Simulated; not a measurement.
# MnPt: magnetic order and moments, part 3 of 3

Aim, for MnPt: find which magnetic order is lowest.

DFT PBE, scalar-relativistic, plane waves, PAW for the base; runs at other levels say so in their headings and inputs.

### Step 4. Magnetic start with r2SCAN: antiferromagnetic, doubled cell, propagation vector (0, 0, 1/2)

The input, input.yaml:

```yaml
crystal:
  lattice:
    - [1.7979363521, 1.7979363521, 3.8202899192]
    - [1.7979363521, 3.8202899192, 1.7979363521]
    - [7.6405798384, 3.5958727041, 3.5958727041]
  atoms:
    - { symbol: Mn, position: [0.0, 1.0, 0.0], spin: 4.0 }
    - { symbol: Pt, position: [0.5, 0.5, 0.25] }
    - { symbol: Mn, position: [0.0, 1.0, 0.5], spin: -4.0 }
    - { symbol: Pt, position: [0.5, 0.5, 0.75] }
basis:
  ecutwfc: 500
kpoints:
  mp_grid: { grid: [18, 18, 9] }
hamiltonian:
  xc: r2scan
scf:
  occupations: { method: gaussian, width: 0.1 }
  lower_state_search: "off"
output:
  forces: true
  stress: true
  eigenvalues: true
  populations: true
magnetization:
  spin_polarized: true
```

Launch:

```console
> dft run input.yaml --threads 1 --pin off --max-ram 2560MiB --backend cpu --events-out ev --progress --plain --runs-dir out
```

The program printed:

```text
Warning: RAYON_NUM_THREADS=1 ignored (pool sized by the plan → 1); use --threads N
basis.fft_grid_basis auto: the FFT boxes are laid along the combinations [[1, -1, 0], [0, 1, 0], [-1, -1, 1]] of the cell's own vectors, 2.860, 4.589 and 4.954 Å long. The dense box has 24×36×40 points. Along the cell's own vectors, as sized, it would have 36×36×72, 2.70 times as many. Of the 4 symmetry operations that the crystal satisfies within crystal.symmetry.tolerance (time reversal apart; of a slab, those that keep its plane) the dense box along the cell's own vectors carries 4, and the one as laid loses 2 of those. basis.fft_grid_basis: typed keeps the cell's own vectors: state it where this run's energies or levels are differenced outside the engine with another run's, or held beside a run that keeps those vectors.
Engine: dft, x86_64-unknown-linux-gnu
Pseudopotentials: kind: paw
Pseudopotential: Mn, paw, valence charge 15, recommended cutoff 500 eV (meta_gga), Mn.paw
Pseudopotential: Pt, paw, valence charge 18, recommended cutoff 500 eV (meta_gga), Pt.paw
Functional definition: r2SCAN
  parameter k0 = 0.174
  parameter k1 = 0.065
  parameter a1 = 4.9479
  exchange = r2scan_x(k0 = k0, k1 = k1, a1 = a1)
  correlation = r2scan_c
Crystal: 4 atoms, lattice volume = 60.663 Å³
Basis set: ecut = 500 eV, 1545 PW (Γ), FFT grids on a1−a2, a2, −a1−a2+a3, exchange–correlation on 96×144×160 points (64 copies of the dense FFT grid, shifted against one another)
Bands: 45, of which v1, the nominal top of the filled ones, is band 33 counted from 1 (32 counted from 0)
Symmetry: 4 space group operations
Space group: C2/m (ITA 12), of the structure as read, at distance tolerance 3.9e-5 Å
Magnetic group: BNS 12.63 (UNI 70), of the structure as read, at distance tolerance 3.9e-5 Å
k-points: 775 of 2916
Non-local potential: Mn, projectors of the file, l = 0: 3, l = 1: 2, l = 2: 3, l = 3: 1
Non-local potential: Pt, projectors of the file, l = 0: 3, l = 1: 2, l = 2: 2, l = 3: 1
PAW form: soft (Blöchl's): semilocal exchange-correlation on the pseudo side does not see the compensation charge
PAW frozen core: Mn, regenerated for the run's functional (the file was generated under x = pbe(κ = 0.804, μ = 0.2195149727645171), c = pbe(β = 0.06672455060314922))
PAW frozen core: Pt, regenerated for the run's functional (the file was generated under x = pbe(κ = 0.804, μ = 0.2195149727645171), c = pbe(β = 0.06672455060314922))
PAW one-centre angular grid: Mn, 590 points (default); XC on 160 Gauss nodes
PAW one-centre angular grid: Pt, 590 points (default); XC on 160 Gauss nodes
Initial density: superposition of atomic densities (chi_scale 0.1, normalization cell)
Starting moments: Σ|m| = 8 μB on 2 of 4 sites
Starting magnetic order: antiferromagnet; a translation exchanges its spin sublattices: spin-degenerate at every k-point
Initial wavefunctions: pseudopotential atomic-orbital guess
Functional: x = r2scan, c = r2scan; τ floored in thin density (d = 2e-4 eV/Å³)
SCF iter   1: F=-32866.341270 eV  HF=-32884.994327 eV  |F-HF|=1.87e1  |Δ(HF+E_count)|=         —  Δρ=7.15e-2 (↑7.15e-2 ↓7.15e-2)  dr2=2.10e1  dr2_τ=2.07e-1  dr2_m=5.89e-2  M=0.000 μB ∫|m|=7.470 μB  β_m=0.30  ethr=3.10e-3  ⟨swp⟩=5.5  Hψ=118546  notcnv=0  defer=804
preconditioner: auto → Kerker (q_TF=auto, 2.767 Å⁻¹)  [metal: Δε(μ)=0.002 eV  Ē_g=8.584 eV  σ=0.100 eV  W_gap=0.01  n_scr=24 (ndim 8)  ℏωp=27.8 eV  f_vac=0.000  D(μ)=4.14/eV (n_scr^D=44)]
spin=Collinear: Kerker preconditioning applied to the charge; magnetization (m = ρ↑ − ρ↓) channel mixes plain (no charge-response kernel on spin).
SCF iter   2: F=-32883.197358 eV  HF=-32883.340604 eV  |F-HF|=1.43e-1  |Δ(HF+E_count)|=    1.65e0  Δρ=2.34e-2 (↑2.34e-2 ↓2.34e-2)  dr2=6.18e-1  dr2_τ=1.24e-1  dr2_m=1.13e-1  M=0.000 μB ∫|m|=8.222 μB  β_m=0.30  ethr=3.10e-3  ⟨swp⟩=2.6  Hψ=66682  notcnv=0  defer=3493
Mixer restart at iter 2: flushing history
spin-set hold released at iteration 2 (the charge has settled, or the pull on large starting moments outlasts its swing): the magnetisation degrees of freedom join the quasi-Newton model from the next iteration; the mixer history was flushed
SCF iter   3: F=-32883.411402 eV  HF=-32883.422695 eV  |F-HF|=1.13e-2  |Δ(HF+E_count)|=   8.21e-2  Δρ=1.78e-2 (↑1.78e-2 ↓1.78e-2)  dr2=2.63e-1  dr2_τ=6.57e-3  dr2_m=1.03e-1  M=0.000 μB ∫|m|=8.295 μB  β_m=0.30  ethr=9.37e-4  ⟨swp⟩=2.2  Hψ=50314  notcnv=0  defer=3543  κ⁻¹=1.0e0(r=1)
SCF iter   4: F=-32883.542434 eV  HF=-32883.484850 eV  |F-HF|=5.76e-2  |Δ(HF+E_count)|=   6.22e-2  Δρ=1.27e-2 (↑1.27e-2 ↓1.27e-2)  dr2=5.14e-2  dr2_τ=3.28e-3  dr2_m=6.92e-2  M=0.000 μB ∫|m|=8.418 μB  β_m=0.30  ethr=3.98e-4  ⟨swp⟩=2.0  Hψ=51418  notcnv=0  defer=3542  κ⁻¹=3.0e-1(r=2)
SCF iter   5: F=-32883.561997 eV  HF=-32883.543661 eV  |F-HF|=1.83e-2  |Δ(HF+E_count)|=   5.88e-2  Δρ=7.99e-3 (↑7.99e-3 ↓7.99e-3)  dr2=1.73e-2  dr2_τ=8.30e-4  dr2_m=2.89e-2  M=0.000 μB ∫|m|=8.522 μB  β_m=0.30  ethr=7.79e-5  ⟨swp⟩=2.0  Hψ=55630  notcnv=0  defer=3578  κ⁻¹=1.4e-2(r=3)
SCF iter   6: F=-32883.570927 eV  HF=-32883.568944 eV  |F-HF|=1.98e-3  |Δ(HF+E_count)|=   2.53e-2  Δρ=1.95e-3 (↑1.95e-3 ↓1.95e-3)  dr2=3.74e-3  dr2_τ=4.79e-5  dr2_m=1.36e-3  M=0.000 μB ∫|m|=8.593 μB  β_m=0.30  ethr=2.63e-5  ⟨swp⟩=2.0  Hψ=56344  notcnv=0  defer=3581  κ⁻¹=3.0e-3(r=4)
SCF iter   7: F=-32883.572471 eV  HF=-32883.571873 eV  |F-HF|=5.98e-4  |Δ(HF+E_count)|=   2.93e-3  Δρ=8.11e-4 (↑8.11e-4 ↓8.11e-4)  dr2=1.60e-3  dr2_τ=1.48e-5  dr2_m=5.69e-5  M=0.000 μB ∫|m|=8.620 μB  β_m=0.30  ethr=5.67e-6  ⟨swp⟩=2.0  Hψ=49207  notcnv=0  defer=3546  κ⁻¹=2.4e-4(r=5)
SCF iter   8: F=-32883.573080 eV  HF=-32883.572899 eV  |F-HF|=1.81e-4  |Δ(HF+E_count)|=   1.03e-3  Δρ=3.16e-4 (↑3.16e-4 ↓3.16e-4)  dr2=1.61e-4  dr2_τ=3.34e-6  dr2_m=1.28e-5  M=0.000 μB ∫|m|=8.624 μB  β_m=0.30  ethr=2.43e-6  ⟨swp⟩=2.0  Hψ=55478  notcnv=0  defer=3546  κ⁻¹=4.2e-5(r=6)
SCF iter   9: F=-32883.573136 eV  HF=-32883.573017 eV  |F-HF|=1.20e-4  |Δ(HF+E_count)|=   1.18e-4  Δρ=2.33e-4 (↑2.33e-4 ↓2.33e-4)  dr2=5.93e-5  dr2_τ=1.64e-6  dr2_m=4.77e-6  M=0.000 μB ∫|m|=8.629 μB  β_m=0.30  ethr=2.45e-7  ⟨swp⟩=2.0  Hψ=48341  notcnv=0  defer=3546  κ⁻¹=2.1e-5(r=7)
SCF iter  10: F=-32883.573170 eV  HF=-32883.573162 eV  |F-HF|=8.01e-6  |Δ(HF+E_count)|=   1.45e-4  Δρ=9.15e-5 (↑9.15e-5 ↓9.15e-5)  dr2=7.48e-6  dr2_τ=2.16e-7  dr2_m=1.52e-6  M=0.000 μB ∫|m|=8.630 μB  β_m=0.30  ethr=8.99e-8  ⟨swp⟩=2.0  Hψ=57862  notcnv=0  defer=3544  κ⁻¹=5.9e-6(r=8)
SCF iter  11: F=-32883.573172 eV  HF=-32883.573171 eV  |F-HF|=1.66e-6  |Δ(HF+E_count)|=   8.71e-6  Δρ=4.89e-5 (↑4.89e-5 ↓4.89e-5)  dr2=1.79e-6  dr2_τ=4.48e-8  dr2_m=1.30e-7  M=0.000 μB ∫|m|=8.629 μB  β_m=0.30  ethr=1.13e-8  ⟨swp⟩=2.0  Hψ=57057  notcnv=0  defer=3544  κ⁻¹=1.2e-6(r=8)
SCF iter  12: F=-32883.573173 eV  HF=-32883.573173 eV  |F-HF|=2.91e-7  |Δ(HF+E_count)|=   2.21e-6  Δρ=1.22e-5 (↑1.22e-5 ↓1.22e-5)  dr2=2.30e-7  dr2_τ=4.29e-9  dr2_m=2.05e-8  M=0.000 μB ∫|m|=8.629 μB  β_m=0.30  ethr=2.71e-9  ⟨swp⟩=2.0  Hψ=57016  notcnv=0  defer=3544  κ⁻¹=1.8e-6(r=8)
SCF iter  13: F=-32883.573173 eV  HF=-32883.573173 eV  |F-HF|=7.41e-8  |Δ(HF+E_count)|=   2.86e-7  Δρ=9.13e-6 (↑9.13e-6 ↓9.13e-6)  dr2=1.49e-7  dr2_τ=1.84e-9  dr2_m=4.51e-9  M=0.000 μB ∫|m|=8.629 μB  β_m=0.30  ethr=1.52e-10  ⟨swp⟩=9.8  Hψ=169535  notcnv=0  κ⁻¹=9.8e-8(r=8)
SCF iter  14: F=-32883.573173 eV  HF=-32883.573173 eV  |F-HF|=1.04e-8  |Δ(HF+E_count)|=   1.24e-7  Δρ=2.13e-6 (↑2.13e-6 ↓2.13e-6)  dr2=6.01e-9  dr2_τ=1.66e-10  dr2_m=3.58e-10  M=0.000 μB ∫|m|=8.629 μB  ethr=1.52e-10  ⟨swp⟩=5.0  Hψ=133706  notcnv=0
SCF 1 converged in 14 iterations: F = -32883.573173 eV  dr2 = 6.01e-9
this state was not tested for a lower state beside it, because the mixer in use, unlike msr1, does not test its closes by its own steps (another_mixer; see scf.mixing.algorithm and scf.lower_state_search)
SCF converged after 14 iterations
Magnetization: 0.0000 μB (33.0000 up, 33.0000 down)
Absolute magnetization: 8.6488 μB (∫|ρ↑−ρ↓|, with the PAW one-centre terms)
Spin contamination: 4.4297 ħ² per cell (⟨S²⟩ above its minimum at these occupations)
Per-site moments (μB) at R_I (Å): [(4.002357076903241, 1.1152689735841113), (2.006342988944805e-16, 1.1152689735841113), (-4.002357076903241, 1.1152689735841113), (-1.7502641746769874e-16, 1.1152689735841113)]
Free energy (F): -32883.573173 eV
Harris-Foulkes:  -32883.573173 eV  (|F-HF|=1.04e-8)
Internal energy: -32883.563080 eV  (E = F + TS)
E sigma→0 (E₀):  -32883.568127 eV
Entropy (-TS):   -0.010093 eV (-2.523 meV/atom)
Fermi energy:    18.818423 eV
--- Per-component energies (eV) ---
  E_band       = -864.022814
  E_kinetic    = 1875.864920
  E_local      = -6886.806262  (includes V_loc(G=0)·N_el)
  E_nonlocal   = 902.683022
  E_hartree    = 2705.728289
  E_xc         = -717.552928
  E_vxc        = -995.751793  (∫ρ·V_xc dr)
  E_paw        = -21588.699565  (= ΣΔE_a)
  E_vpaw       = -1237.226921  (= ΣTr[D̂ρ^β])
  E_aug_tail   = 0.000288  (compensation charges beyond the density's cutoff)
  E_vtau       = 65.757690  (kinetic-family band-sum trace: ∫τ·v_τ [+ j·A + Jᵃ·Aᵃ] dr)
  E_ewald      = -9173.751770
  E_core_change = -1.029075  (= ΣΔE_core)
  E_smearing   = -0.010093  (= −TS)
  E_closure    = 0.000000  (closes the sum)
  Σ components = -32883.573173   (vs F -32883.573173, Δ=0.00e0)
--- Forces (eV/Å), atoms counted from 1 ---
  atom   1  Mn    -0.00000000    -0.00000000    -0.00000000
  atom   2  Pt    -0.00000000     0.00000000     0.00000000
  atom   3  Mn     0.00000000    -0.00000000     0.00000000
  atom   4  Pt     0.00000000    -0.00000000    -0.00000000
  max |Σ_I F_I| component: 4.04e-28 eV/Å
--- Stress (GPa, compression-positive) ---
       -3.447661       0.192505       0.192505
        0.192506      -1.414097      -0.654722
        0.192506      -0.654722      -1.414097
  P = ⅓ Tr σ = -2.0920 GPa (-20.920 kbar)
--- Band table (eV; the first three rows and the last of 1550) ---
  k-point 0 ↑: bands = ["-81.7915", "-81.7754", "-66.3412", "-60.7537", "-35.5278", "-35.4748", "-35.4227", "-35.3130", "-35.2487", "-35.2439", "-33.8536", "-33.8030", "-33.7303", "-28.3114", "-28.2114", "-28.1687", "9.1840", "12.5525", "12.5863", "13.5046", "14.2531", "14.6767", "14.8892", "14.8979", "15.3995", "15.4042", "15.6431", "16.2191", "16.3044", "16.6166", "17.4437", "17.8983", "18.5420", "18.9138", "19.6953", "20.3978", "21.2844", "21.3897", "21.5253", "22.2743", "25.7652", "26.8440", "26.8621", "31.7313", "33.3586"]
  k-point 1 ↑: bands = ["-81.7910", "-81.7759", "-66.3412", "-60.7537", "-35.5196", "-35.4733", "-35.4241", "-35.3109", "-35.2572", "-35.2460", "-33.8535", "-33.8030", "-33.7303", "-28.3115", "-28.2114", "-28.1687", "9.2885", "12.5684", "12.6188", "13.5348", "14.1569", "14.6571", "14.8782", "14.9437", "15.3788", "15.4079", "15.6282", "16.2143", "16.3322", "16.4598", "17.4311", "17.6707", "18.4213", "18.7994", "19.7739", "20.5543", "21.0321", "21.2852", "21.5166", "23.1785", "25.3783", "26.3097", "27.9687", "31.1985", "33.4890"]
  k-point 2 ↑: bands = ["-81.7896", "-81.7773", "-66.3412", "-60.7537", "-35.4964", "-35.4692", "-35.4278", "-35.3049", "-35.2815", "-35.2521", "-33.8534", "-33.8030", "-33.7303", "-28.3119", "-28.2114", "-28.1687", "9.5955", "12.4487", "12.8069", "13.5981", "13.9689", "14.5926", "14.8386", "15.0882", "15.2925", "15.4248", "15.5980", "16.0841", "16.2200", "16.3947", "17.1689", "17.3939", "18.1035", "18.6433", "19.8065", "20.5161", "21.2819", "21.3797", "21.4969", "24.6012", "24.8353", "26.2149", "28.9476", "30.5595", "33.7118"]
  k-point 774 ↓: bands = ["-81.7848", "-81.7820", "-66.3412", "-60.7538", "-35.4516", "-35.4458", "-35.4119", "-35.3655", "-35.2851", "-35.2728", "-33.8474", "-33.8022", "-33.7375", "-28.3106", "-28.2112", "-28.1716", "11.8651", "12.2507", "12.7947", "13.3009", "13.6355", "14.4753", "14.5760", "15.0356", "15.2125", "15.4377", "15.5181", "15.9122", "16.2959", "16.4875", "16.9888", "17.1578", "17.5617", "17.6442", "18.1428", "19.7734", "20.9909", "21.1734", "21.6016", "21.6703", "28.8400", "30.5199", "32.2784", "32.5720", "33.0502"]
--- Löwdin populations: 4 sites ---
  site symbol       q [e]    m [muB]
     0     Mn     14.4798     4.2555
     1     Pt     18.1443     0.0000
     2     Mn     14.4798    -4.2555
     3     Pt     18.1443     0.0000
  spilling = 0.011392 (of n_electrons = 66.000000)
```

Wall time 2.4 min (1 thread of AMD EPYC 9R45 (Zen 5), shared host); peak memory 2.4 GiB.

Read-out: -8220.8920 eV/atom at zero smearing, pressure -2.09 GPa and no gap on the mesh. Site moments in spheres: Mn +4.00, Mn -4.00 μB; cell moment 0.00 μB. The log warns that the state wasn't tested for a lower one.

### Step 5. The magnetic starts in order of energy with r2SCAN

All runs keep the base geometry. A propagation vector, in units of the reciprocal vectors, doubles the cell. Energies are extrapolated to zero smearing. Site moments are spin moments in atom-centred spheres that scale with the neighbour distance.

```
                                                          start                    ends  energy above the lowest (meV/atom)   site moments (μB)  gap on the mesh (eV)  pressure (GPa)  CPU time
antiferromagnetic, doubled cell, propagation vector (0, 0, 1/2)       antiferromagnetic                                0.00  Mn +4.00, Mn -4.00                 metal            -2.1   2.4 min
                                                  ferromagnetic           ferromagnetic                                90.8  Mn +3.93, Pt +0.30                 metal            -0.8      53 s
                                                        no spin  non-magnetic (imposed)                                1125                none                 metal           -28.9      23 s
```

### Step 6. What came out

The summary covers parts 1 to 3.

| quantity | value |
| --- | --- |
| lowest state with r2SCAN | antiferromagnetic; moments Mn +4.00, Mn -4.00 μB; metal |

**Reading.** The lowest state with r2SCAN is antiferromagnetic, with site moments Mn +4.00, Mn -4.00 μB; the best ferromagnetic state lies 90.8 meV/atom higher. Only these starts were tried, so a lower state is not ruled out. Other magnetic orders or occupations could lie lower; they were not searched in full. The runs treat Pt without spin-orbit coupling. 
